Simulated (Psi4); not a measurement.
# UHF/def2-SVPD (core potential) run of InNH3O (SMILES [NH2][In][OH])

What is the vertical ionisation energy of InNH3O at UHF/def2-SVPD (core potential)? 

The results are computed with Psi4 1.11.

### Step 1. The system as given

InNH3O has 6 atoms, charge 0, and is taken as a doublet. As SMILES, `[NH2][In][OH]`. The shape is that of a PBE0-D4/def2-TZVP optimisation. This is one conformer, not always the lowest.

Bond lengths: N1–In2 2.069 Å, In2–O3 2.009 Å, N1–H4 1.014 Å, N1–H5 1.016 Å, O3–H6 0.960 Å. Angles: N1–In2–O3 111.2°, In2–N1–H4 113.5°, In2–N1–H5 111.0°, In2–O3–H6 114.3°, H4–N1–H5 107.4°.

### Step 2. Energy and gradient at UHF/def2-SVPD (core potential)

Input file calc.in:

```
memory 1600 MB

molecule {
  0 2
  N
  In 1 2.0686
  O 2 2.009148 1 111.22031
  H 1 1.013701 2 113.4718 3 164.36682
  H 1 1.016462 4 107.3687 2 122.98466
  H 3 0.960076 2 114.27003 1 179.09816
  units angstrom
  symmetry c1
}

set globals {
  basis def2-SVPD
  reference uhf
  puream true
  e_convergence 1e-09
  d_convergence 1e-08
  scf_type pk
  maxiter 200
}

e, wfn = gradient("hf", return_wfn=True)
oeprop(wfn, "MAYER_INDICES", "DIPOLE", "WIBERG_LOWDIN_INDICES")
```

Command:

```bash
psi4 -n 1 calc.in calc.out
```

calc.out:

```text
[...]
    !!!  WARNING: ECP capability is in beta. Please check occupations closely.  !!!
[...]
  Running in c1 symmetry.
[...]
  Nuclear repulsion =  118.833854825250086
[...]
  Multiplicity = 2
[...]
  Nalpha       = 20
  Nbeta        = 19
[...]
    Number of basis functions: 99
[...]
   @UHF iter   1:  -319.85883296061604   -1.47941e+00   8.17070e-03 DIIS/ADIIS
[...]
   @UHF iter  17:  -320.17278220909037   -1.68825e-11   8.83373e-09 DIIS
[...]
   @S^2 Observed:                7.667058580E-01
[...]
    Orbital Energies [Eh]
    ---------------------
    Alpha Occupied:
       1A    -20.525736     2A    -15.546294     3A     -5.393147
       4A     -3.652459     5A     -3.647976     6A     -3.643551
       7A     -1.260581     8A     -1.113757     9A     -1.036778
      10A     -1.036047    11A     -1.034722    12A     -1.027116
      13A     -1.016574    14A     -0.633126    15A     -0.620825
      16A     -0.542803    17A     -0.496253    18A     -0.464456
      19A     -0.415538    20A     -0.322177
    Alpha Virtual:
      21A      0.034331    22A      0.058142    23A      0.073298
      24A      0.096356    25A      0.116258    26A      0.127633
[...]
  @UHF Final Energy:  -320.17278220909037
   => Energetics <=
    Nuclear Repulsion Energy =            118.8338548252500857
    One-Electron Energy =                -751.7007815988953325
    Two-Electron Energy =                 312.6941445645548470
    Total Energy =                       -320.1727822090903715
  UHF NO Occupations:
  HONO-2 :   18  A 1.9981892
  HONO-1 :   19  A 1.9941581
[...]
  -Total Gradient:
     Atom            X                  Y                   Z
    ------   -----------------  -----------------  -----------------
       1        0.013490443859    -0.004070079718     0.003720295927
       2       -0.002576223366    -0.001232489019     0.000783672118
       3        0.000217287443    -0.001069628106    -0.023051791141
       4       -0.003427442736     0.008426934166    -0.000429828530
       5       -0.007948474675    -0.005523490159    -0.000151098653
       6        0.000244409476     0.003468752837     0.019128750279
[...]
 Multipole Moments:
 ------------------------------------------------------------------------------------
     Multipole            Electronic (a.u.)      Nuclear  (a.u.)        Total (a.u.)
 ------------------------------------------------------------------------------------
 L = 1.  Multiply by 2.5417464519 to convert [e a0] to [Debye]
 Dipole X            :          0.8204730           -1.2332315           -0.4127584
 Dipole Y            :         16.8493630          -15.7737837            1.0755793
 Dipole Z            :         12.6516227          -12.1993240            0.4522987
 Magnitude           :                                                    1.2376649
[...]
```

Run time: 6.9 s. Hardware: 1 thread of Intel Xeon 6975P-C (Granite Rapids), shared host; peak memory 0.37 GiB.

### Step 3. The singlet cation at the same level

Input file h3inno.py:

```python
import psi4

psi4.set_memory(1600000000)
psi4.set_num_threads(1)
psi4.set_output_file('psi4.out', False)

mol = psi4.geometry("""
1 1
N
In 1 2.0686
O 2 2.009148 1 111.22031
H 1 1.013701 2 113.4718 3 164.36682
H 1 1.016462 4 107.3687 2 122.98466
H 3 0.960076 2 114.27003 1 179.09816
units angstrom
symmetry c1
no_reorient
no_com
""")

psi4.set_options({
    'basis': 'def2-SVPD',
    'puream': True,
    'e_convergence': 1e-09,
    'd_convergence': 1e-08,
    'scf_type': 'pk',
})

E, wfn = psi4.gradient('scf', molecule=mol, return_wfn=True)
print('gradient / Eh bohr^-1')
print(E.np.round(6))
print(f'energy = {wfn.energy():.10f} Eh')
```

Command:

```bash
python h3inno.py
```

psi4.out:

```text
[...]
    !!!  WARNING: ECP capability is in beta. Please check occupations closely.  !!!
[...]
  Running in c1 symmetry.
[...]
  Nuclear repulsion =  118.833854825250114
[...]
  Multiplicity = 1
[...]
  Nalpha       = 19
  Nbeta        = 19
[...]
    Number of basis functions: 99
[...]
   @RHF iter   1:  -319.58568671162203   -1.19984e+00   7.58362e-03 DIIS/ADIIS
[...]
   @RHF iter  15:  -319.87511728553574   -3.86535e-12   3.20565e-09 DIIS
[...]
    Orbital Energies [Eh]
    ---------------------
    Doubly Occupied:
       1A    -20.757201     2A    -15.784552     3A     -5.669764
       4A     -3.928657     5A     -3.927467     6A     -3.920050
       7A     -1.474414     8A     -1.346132     9A     -1.314368
      10A     -1.312856    11A     -1.306492    12A     -1.295776
      13A     -1.268377    14A     -0.850606    15A     -0.836754
      16A     -0.743646    17A     -0.686750    18A     -0.678387
      19A     -0.604831
[...]
  @RHF Final Energy:  -319.87511728553574
   => Energetics <=
    Nuclear Repulsion Energy =            118.8338548252501141
    One-Electron Energy =                -742.0037876987689742
    Two-Electron Energy =                 303.2948155879831234
    Total Energy =                       -319.8751172855357368
[...]
 Multipole Moments:
 ------------------------------------------------------------------------------------
     Multipole            Electronic (a.u.)      Nuclear  (a.u.)        Total (a.u.)
 ------------------------------------------------------------------------------------
 L = 1.  Multiply by 2.5417464519 to convert [e a0] to [Debye]
 Dipole X            :          0.8863119           -1.2332315           -0.3469196
 Dipole Y            :         17.5085934          -15.7737837            1.7348096
 Dipole Z            :         12.8675108          -12.1993240            0.6681867
 Magnitude           :                                                    1.8911349
[...]
  -Total Gradient:
     Atom            X                  Y                   Z
    ------   -----------------  -----------------  -----------------
       1        0.004265686845    -0.025223888244    -0.011404401266
       2        0.003657666080     0.052163502194     0.027776903552
       3       -0.002260920514    -0.041987347519    -0.023896141404
       4       -0.005042956701     0.006175064575     0.003040754974
       5       -0.000870792354    -0.001894414861    -0.007873361357
       6        0.000251316645     0.010767083855     0.012356245503
[...]
```

The script printed:

```text
gradient / Eh bohr^-1
[[ 0.004266 -0.025224 -0.011404]
 [ 0.003658  0.052164  0.027777]
 [-0.002261 -0.041987 -0.023896]
 [-0.005043  0.006175  0.003041]
 [-0.000871 -0.001894 -0.007873]
 [ 0.000251  0.010767  0.012356]]
energy = -319.8751172855 Eh
```

It took 6 s on 1 thread of Intel Xeon 6975P-C (Granite Rapids), shared host; peak memory 0.36 GiB.

### Step 4. Summary of results

At UHF/def2-SVPD (core potential):

| quantity | value |
| --- | --- |
| doublet InNH3O: total energy | -320.17278 Eh |
| doublet InNH3O: dipole moment | 3.15 D |
| doublet InNH3O: HOMO energy (highest over α and β) | -8.77 eV |
| doublet InNH3O: LUMO energy (lowest over α and β) | -0.17 eV |
| doublet InNH3O: ⟨S²⟩ | 0.767 |
| doublet InNH3O: largest force on an atom | 1.187 eV/Å |
| singlet cation: total energy | -319.87512 Eh |
| singlet cation: HOMO energy | -16.46 eV |
| singlet cation: LUMO energy | -7.42 eV |
| singlet cation: HOMO–LUMO gap | 9.04 eV |
| singlet cation: largest force on an atom | 3.045 eV/Å |
| vertical ionisation energy (to the singlet cation) | 8.100 eV |

In words: Removing an electron at fixed nuclei costs 8.10 eV (187 kcal/mol). The largest force (doublet InNH3O) is 1.19 eV/Å: the shape isn't a stationary point for this species at this level. Only the singlet of the ionised species was computed; a triplet could lie lower.
